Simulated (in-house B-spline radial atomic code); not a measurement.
# Fl³¹⁺: excited configurations

Aim: the energies of several excited configurations of Fl³¹⁺ above a reference configuration, each from its own self-consistent run.

Method: Dirac-Hartree-Fock, average of configuration, Fermi nucleus, basis-set limit. Code: in-house B-spline radial atomic code version 1.

### 1 The system

- element: flerovium (Z = 114)
- charge: +31
- electrons: 83
- configuration: [Xe] 4f14 5d10 5f3 6s2
- Hamiltonian: Dirac-Coulomb
- nucleus: Fermi, rms radius 6.104 fm

Outer shells as boxes (Hund's rule):

[Xe] 4f14 5d10 5f3 6s2
```
[Xe] core
4f [↑↓][↑↓][↑↓][↑↓][↑↓][↑↓][↑↓]
5d [↑↓][↑↓][↑↓][↑↓][↑↓]
5f [↑ ][↑ ][↑ ][  ][  ][  ][  ]
6s [↑↓]
```

The boxes draw the filling by Hund's rule, which heavy ions in jj coupling don't follow; these runs average over all states of the configuration.

The configuration is taken from the isoelectronic series, and need not be the lowest at this charge.

Settings, as recorded:

```ini
Z = 114
electrons = 83.0
configuration = [Xe] 4f14 5d10 5f3 6s2
hamiltonian = dirac
method = hf
spin_polarised = False
nucleus = fermi
rms_radius = 6.103572572549927
mass_number = 290
atomic_mass = 290.191875
speed_of_light = 137.035999084
```

From the earlier run of the reference: total energy -49310.589322 hartree. Levels, eight at most:

| orbital | occupation | energy (eV) | <r> (bohr) |
| --- | --- | --- | --- |
| 5s1/2 | 2 | -1731.29 | 0.4303 |
| 5p1/2 | 2 | -1609.04 | 0.4354 |
| 5p3/2 | 4 | -1344.37 | 0.5070 |
| 5d3/2 | 4 | -1158.37 | 0.5220 |
| 5d5/2 | 6 | -1118.19 | 0.5412 |
| 5f5/2 | 1.28571 | -902.95 | 0.5668 |
| 5f7/2 | 1.71429 | -893.00 | 0.5755 |
| 6s1/2 | 2 | -885.66 | 0.7571 |

### 2 Configuration [Xe] 4f13 5d10 5f3 6s2 8f1

Settings: those of step 1 with these lines changed.

```diff
@@ -2,3 +2,3 @@
 electrons = 83.0
-configuration = [Xe] 4f14 5d10 5f3 6s2
+configuration = [Xe] 4f13 5d10 5f3 6s2 8f1
 hamiltonian = dirac
```

Results of the run (chosen fields of its result record, rounded):

```text
status: converged
iterations: 9
energy [hartree]: {"total": -49247.6565699, "kinetic": 71923.7897145, "nuclear": -134965.582897, "coulomb": 14447.7944469, "exact_exchange": -653.657834262}
breit [hartree]: {"gaunt": 95.04609, "retardation": -9.536979, "frequency_dependence": -2.760136}
qed [hartree]: {"uehling": -35.50665, "wichmann_kroll": 2.263353}
recoil [hartree]: 0.0439641
orbitals [hartree, bohr; first row names the columns]:
  - ["name", "occ", "eps", "<r>"]
  - ["1s1/2", 2.0, -7459.9261, 0.0094847]
  - ["2s1/2", 2.0, -1566.4488, 0.038859]
  - ["2p1/2", 2.0, -1527.3337, 0.029979]
  - ["2p3/2", 4.0, -1085.7016, 0.043715]
  - ["3s1/2", 2.0, -451.77852, 0.10327]
  - ["3p1/2", 2.0, -432.59877, 0.095307]
  - ["3p3/2", 4.0, -324.62663, 0.11961]
  - ["3d3/2", 4.0, -294.74648, 0.10196]
  - ["3d5/2", 6.0, -276.83637, 0.10849]
  - ["4s1/2", 2.0, -156.61748, 0.22079]
  - ["4p1/2", 2.0, -147.13598, 0.21609]
  - ["4p3/2", 4.0, -115.48196, 0.25855]
  - ["4d3/2", 4.0, -100.77369, 0.24932]
  - ["4d5/2", 6.0, -95.702066, 0.26042]
  - ["5s1/2", 2.0, -65.16816, 0.42738]
  - ["5p1/2", 2.0, -60.660572, 0.4321]
  - ["5p3/2", 4.0, -50.73433, 0.5025]
  - ["4f5/2", 5.5714, -76.673457, 0.23894]
  - ["4f7/2", 7.4286, -75.176093, 0.24403]
  - ["5d3/2", 4.0, -43.863961, 0.51617]
  - ["5d5/2", 6.0, -42.345279, 0.53502]
  - ["5f5/2", 1.2857, -34.391739, 0.55723]
  - ["5f7/2", 1.7143, -34.009515, 0.56562]
  - ["6s1/2", 2.0, -33.414842, 0.7485]
  - ["8f5/2", 0.42857, -10.217036, 2.1786]
  - ["8f7/2", 0.57143, -10.161684, 2.1912]
sum_r [bohr^k]: {"-1": 1184.986, "1": 24.25034, "2": 15.17766}
energy_minus_base [hartree]: 62.9327523
```

Wall time 2.3 s (1 thread, shared host).

energy_minus_base is the energy less that of the reference run.

### 3 Run with [Xe] 4f14 5d9 5f3 6s2 10g1

Settings: those of step 2 with these lines changed.

```diff
@@ -2,3 +2,3 @@
 electrons = 83.0
-configuration = [Xe] 4f13 5d10 5f3 6s2 8f1
+configuration = [Xe] 4f14 5d9 5f3 6s2 10g1
 hamiltonian = dirac
```

From the record:

```text
status: converged
iterations: 9
energy [hartree]: {"total": -49274.5569106, "kinetic": 71942.9502864, "nuclear": -135070.399368, "coulomb": 14509.5976811, "exact_exchange": -656.705510371}
breit [hartree]: {"gaunt": 95.03277, "retardation": -9.53143, "frequency_dependence": -2.757955}
qed [hartree]: {"uehling": -35.50309, "wichmann_kroll": 2.263127}
recoil [hartree]: 0.04394251
orbitals [hartree, bohr; first row names the columns]:
  - ["name", "occ", "eps", "<r>"]
  - ["1s1/2", 2.0, -7458.9746, 0.0094847]
  - ["2s1/2", 2.0, -1565.3924, 0.038857]
  - ["2p1/2", 2.0, -1526.3085, 0.029977]
  - ["2p3/2", 4.0, -1084.6218, 0.043711]
  - ["3s1/2", 2.0, -450.56455, 0.10328]
  - ["3p1/2", 2.0, -431.39808, 0.095309]
  - ["3p3/2", 4.0, -323.43438, 0.11964]
  - ["3d3/2", 4.0, -293.56115, 0.10199]
  - ["3d5/2", 6.0, -275.64749, 0.10853]
  - ["4s1/2", 2.0, -155.723, 0.22119]
  - ["4p1/2", 2.0, -146.236, 0.21653]
  - ["4p3/2", 4.0, -114.75924, 0.25927]
  - ["4d3/2", 4.0, -100.03613, 0.25048]
  - ["4d5/2", 6.0, -95.004884, 0.26172]
  - ["5s1/2", 2.0, -64.895808, 0.42909]
  - ["5p1/2", 2.0, -60.377103, 0.43399]
  - ["5p3/2", 4.0, -50.563668, 0.50492]
  - ["4f5/2", 6.0, -75.804953, 0.24031]
  - ["4f7/2", 8.0, -74.32383, 0.24548]
  - ["5d3/2", 3.6, -43.767238, 0.51891]
  - ["5d5/2", 5.4, -42.273296, 0.53776]
  - ["5f5/2", 1.2857, -34.309614, 0.56183]
  - ["5f7/2", 1.7143, -33.935667, 0.57018]
  - ["6s1/2", 2.0, -33.48266, 0.75108]
  - ["10g7/2", 0.44444, -5.5970879, 3.9698]
  - ["10g9/2", 0.55556, -5.5907761, 3.9747]
sum_r [bohr^k]: {"-1": 1185.905, "1": 25.84903, "2": 27.47073}
energy_minus_base [hartree]: 36.0324117
```

Wall time 9.2 s (1 thread, shared host).

### 4 Run with [Xe] 4f14 5d10 5f2 6s2 6g1

Settings: those of step 3 with these lines changed.

```diff
@@ -2,3 +2,3 @@
 electrons = 83.0
-configuration = [Xe] 4f14 5d9 5f3 6s2 10g1
+configuration = [Xe] 4f14 5d10 5f2 6s2 6g1
 hamiltonian = dirac
```

From the record:

```text
status: converged
iterations: 9
energy [hartree]: {"total": -49294.1051876, "kinetic": 71963.3407833, "nuclear": -135172.583666, "coulomb": 14573.9077448, "exact_exchange": -658.77004939}
breit [hartree]: {"gaunt": 95.06636, "retardation": -9.536661, "frequency_dependence": -2.758282}
qed [hartree]: {"uehling": -35.50183, "wichmann_kroll": 2.26305}
recoil [hartree]: 0.04395974
orbitals [hartree, bohr; first row names the columns]:
  - ["name", "occ", "eps", "<r>"]
  - ["1s1/2", 2.0, -7458.0685, 0.0094847]
  - ["2s1/2", 2.0, -1564.5146, 0.038858]
  - ["2p1/2", 2.0, -1525.4202, 0.029978]
  - ["2p3/2", 4.0, -1083.7548, 0.043713]
  - ["3s1/2", 2.0, -449.77313, 0.10328]
  - ["3p1/2", 2.0, -430.59935, 0.095314]
  - ["3p3/2", 4.0, -322.64738, 0.11965]
  - ["3d3/2", 4.0, -292.76498, 0.10199]
  - ["3d5/2", 6.0, -274.85612, 0.10853]
  - ["4s1/2", 2.0, -154.95041, 0.22119]
  - ["4p1/2", 2.0, -145.4657, 0.21653]
  - ["4p3/2", 4.0, -113.98942, 0.2593]
  - ["4d3/2", 4.0, -99.27435, 0.25022]
  - ["4d5/2", 6.0, -94.244633, 0.26143]
  - ["5s1/2", 2.0, -64.209044, 0.42957]
  - ["5p1/2", 2.0, -59.707508, 0.43455]
  - ["5p3/2", 4.0, -49.929164, 0.5056]
  - ["4f5/2", 6.0, -75.032251, 0.2404]
  - ["4f7/2", 8.0, -73.551478, 0.24558]
  - ["5d3/2", 4.0, -43.065262, 0.52012]
  - ["5d5/2", 6.0, -41.575991, 0.53915]
  - ["5f5/2", 0.85714, -33.683469, 0.56331]
  - ["5f7/2", 1.1429, -33.312672, 0.57176]
  - ["6s1/2", 2.0, -32.896556, 0.75302]
  - ["6g7/2", 0.44444, -16.465451, 1.1278]
  - ["6g9/2", 0.55556, -16.432599, 1.1309]
sum_r [bohr^k]: {"-1": 1186.801, "1": 22.99335, "2": 11.10077}
energy_minus_base [hartree]: 16.4841346
```

It took 2.3 s on 1 thread, shared host.

### 5 Configuration [Xe] 4f14 5d10 5f2 6s2 7p1

Settings: those of step 4 with these lines changed.

```diff
@@ -2,3 +2,3 @@
 electrons = 83.0
-configuration = [Xe] 4f14 5d10 5f2 6s2 6g1
+configuration = [Xe] 4f14 5d10 5f2 6s2 7p1
 hamiltonian = dirac
```

From the record:

```text
status: converged
iterations: 9
energy [hartree]: {"total": -49295.9401636, "kinetic": 71968.5136576, "nuclear": -135169.216396, "coulomb": 14563.5638446, "exact_exchange": -658.801270145}
breit [hartree]: {"gaunt": 95.09143, "retardation": -9.540119, "frequency_dependence": -2.759549}
qed [hartree]: {"uehling": -35.50303, "wichmann_kroll": 2.263145}
recoil [hartree]: 0.04395882
orbitals [hartree, bohr; first row names the columns]:
  - ["name", "occ", "eps", "<r>"]
  - ["1s1/2", 2.0, -7458.1133, 0.0094847]
  - ["2s1/2", 2.0, -1564.5942, 0.038859]
  - ["2p1/2", 2.0, -1525.4931, 0.029979]
  - ["2p3/2", 4.0, -1083.8399, 0.043713]
  - ["3s1/2", 2.0, -449.8917, 0.10329]
  - ["3p1/2", 2.0, -430.71494, 0.095317]
  - ["3p3/2", 4.0, -322.77311, 0.11965]
  - ["3d3/2", 4.0, -292.88194, 0.10199]
  - ["3d5/2", 6.0, -274.976, 0.10853]
  - ["4s1/2", 2.0, -155.10277, 0.2212]
  - ["4p1/2", 2.0, -145.61707, 0.21653]
  - ["4p3/2", 4.0, -114.14289, 0.2593]
  - ["4d3/2", 4.0, -99.423293, 0.25022]
  - ["4d5/2", 6.0, -94.393821, 0.26142]
  - ["5s1/2", 2.0, -64.350124, 0.42941]
  - ["5p1/2", 2.0, -59.847178, 0.43436]
  - ["5p3/2", 4.0, -50.057788, 0.50533]
  - ["4f5/2", 6.0, -75.177981, 0.24039]
  - ["4f7/2", 8.0, -73.697561, 0.24557]
  - ["5d3/2", 4.0, -43.18801, 0.51983]
  - ["5d5/2", 6.0, -41.696132, 0.53882]
  - ["5f5/2", 0.85714, -33.799248, 0.56278]
  - ["5f7/2", 1.1429, -33.42731, 0.57121]
  - ["6s1/2", 2.0, -33.001991, 0.75204]
  - ["7p1/2", 0.33333, -19.466063, 1.225]
  - ["7p3/2", 0.66667, -17.686385, 1.3492]
sum_r [bohr^k]: {"-1": 1186.772, "1": 23.16361, "2": 11.53772}
energy_minus_base [hartree]: 14.6491587
```

Wall time 2.2 s (1 thread, shared host).

Radial density 4πr²n(r) and radial functions P(r) = rR(r):

| r (bohr) | 4πr²n | 5f7/2 | 7p3/2 |
| --- | --- | --- | --- |
| 0.00124 | 101.2 | 0.0000 | 0.0052 |
| 0.00191 | 142.6 | 0.0000 | 0.0110 |
| 0.00295 | 184.4 | 0.0000 | 0.0227 |
| 0.00455 | 210.4 | 0.0000 | 0.0454 |
| 0.00702 | 205.1 | 0.0002 | 0.0858 |
| 0.0108 | 179.5 | 0.0009 | 0.1478 |
| 0.0167 | 184.3 | 0.0043 | 0.2197 |
| 0.0258 | 227.3 | 0.0186 | 0.2422 |
| 0.0399 | 212.8 | 0.0717 | 0.1074 |
| 0.0615 | 202.2 | 0.2292 | -0.1953 |
| 0.0950 | 231.0 | 0.5653 | -0.3046 |
| 0.147 | 160.6 | 0.9201 | 0.1815 |
| 0.226 | 178.7 | 0.6355 | 0.3710 |
| 0.349 | 80.54 | -0.6432 | -0.4753 |
| 0.539 | 55.28 | -1.5346 | -0.0144 |
| 0.832 | 11.96 | -0.8620 | 0.6554 |
| 1.28 | 1.468 | -0.1216 | -1.0221 |
| 1.98 | 0.2066 | -0.0022 | -0.5083 |
| 3.06 | 0.0001366 | 0.0000 | -0.0138 |
| 4.72 | 9.063e-10 | 0.0000 | 0.0000 |

On the record's full grid the radial density has clear maxima near r = 0.0056, 0.032, 0.095, 0.23 bohr.

X-ray form factor of the spherical density:

| sinθ/λ (1/Å) | f (electrons) |
| --- | --- |
| 0 | 83.000 |
| 0.1 | 82.163 |
| 0.2 | 79.804 |
| 0.3 | 76.296 |
| 0.4 | 72.071 |
| 0.6 | 62.784 |
| 0.8 | 53.766 |
| 1 | 46.087 |
| 1.4 | 35.419 |
| 1.8 | 28.346 |
| 2.5 | 19.781 |
| 4 | 12.340 |
| 6 | 7.795 |

### 6 [Xe] 4f13 5d10 5f3 6s2 6d1

Settings: those of step 5 with these lines changed.

```diff
@@ -2,3 +2,3 @@
 electrons = 83.0
-configuration = [Xe] 4f14 5d10 5f2 6s2 7p1
+configuration = [Xe] 4f13 5d10 5f3 6s2 6d1
 hamiltonian = dirac
```

From the record:

```text
status: converged
iterations: 9
energy [hartree]: {"total": -49261.44939, "kinetic": 71937.5935453, "nuclear": -135042.155354, "coulomb": 14497.1658015, "exact_exchange": -654.053382531}
breit [hartree]: {"gaunt": 95.0616, "retardation": -9.539682, "frequency_dependence": -2.760175}
qed [hartree]: {"uehling": -35.50571, "wichmann_kroll": 2.263296}
recoil [hartree]: 0.04397797
orbitals [hartree, bohr; first row names the columns]:
  - ["name", "occ", "eps", "<r>"]
  - ["1s1/2", 2.0, -7459.2472, 0.0094847]
  - ["2s1/2", 2.0, -1565.7769, 0.038859]
  - ["2p1/2", 2.0, -1526.6589, 0.029979]
  - ["2p3/2", 4.0, -1085.0335, 0.043715]
  - ["3s1/2", 2.0, -451.14142, 0.10328]
  - ["3p1/2", 2.0, -431.9585, 0.09531]
  - ["3p3/2", 4.0, -323.99519, 0.11962]
  - ["3d3/2", 4.0, -294.10896, 0.10196]
  - ["3d5/2", 6.0, -276.20154, 0.10849]
  - ["4s1/2", 2.0, -156.01156, 0.22081]
  - ["4p1/2", 2.0, -146.53006, 0.21611]
  - ["4p3/2", 4.0, -114.88328, 0.25859]
  - ["4d3/2", 4.0, -100.17546, 0.24936]
  - ["4d5/2", 6.0, -95.106044, 0.26047]
  - ["5s1/2", 2.0, -64.610218, 0.42757]
  - ["5p1/2", 2.0, -60.105465, 0.43229]
  - ["5p3/2", 4.0, -50.193181, 0.50289]
  - ["4f5/2", 5.5714, -76.070878, 0.23901]
  - ["4f7/2", 7.4286, -74.574491, 0.24411]
  - ["5d3/2", 4.0, -43.329301, 0.51674]
  - ["5d5/2", 6.0, -41.814937, 0.53569]
  - ["5f5/2", 1.2857, -33.861732, 0.55867]
  - ["5f7/2", 1.7143, -33.481393, 0.56711]
  - ["6s1/2", 2.0, -32.961545, 0.75107]
  - ["6d3/2", 0.4, -24.337738, 0.92383]
  - ["6d5/2", 0.6, -23.74895, 0.948]
sum_r [bohr^k]: {"-1": 1185.657, "1": 23.02283, "2": 10.8229}
energy_minus_base [hartree]: 49.1399323
```

It took 2.2 s on 1 thread, shared host.

### 7 Energies above the reference

| net move | configuration | energy above the reference (eV) | largest <r> (bohr) |
| --- | --- | --- | --- |
| 5f → 7p | [Xe] 4f14 5d10 5f2 6s2 7p1 | 398.62 | 1.35 |
| 5f → 6g | [Xe] 4f14 5d10 5f2 6s2 6g1 | 448.56 | 1.13 |
| 5d → 10g | [Xe] 4f14 5d9 5f3 6s2 10g1 | 980.49 | 3.97 |
| 4f → 6d | [Xe] 4f13 5d10 5f3 6s2 6d1 | 1337.17 | 0.948 |
| 4f → 8f | [Xe] 4f13 5d10 5f3 6s2 8f1 | 1712.49 | 2.19 |

Quantum defects of the promoted electron, δ = n − ζ/√(−2ε) with ζ = 32 and ε its orbital energy in hartree:

| promotion | δ |
| --- | --- |
| 5f → 7p | 1.708 |
| 5d → 10g | 0.433 |
| 4f → 8f | 0.910 |

What this shows: The lowest of them is 5f → 7p at 398.62 eV and the highest 4f → 8f at 1712.49 eV. Koopmans' estimate of the ionisation threshold is 885.66 eV; 3 configurations exceed it by over 2 % and could autoionise. Two partly filled shells share a symmetry and can mix in the average, which may lower the energy, for: 4f → 6d; 4f → 8f. These are averages over configurations, without correlation, not spectroscopic levels.
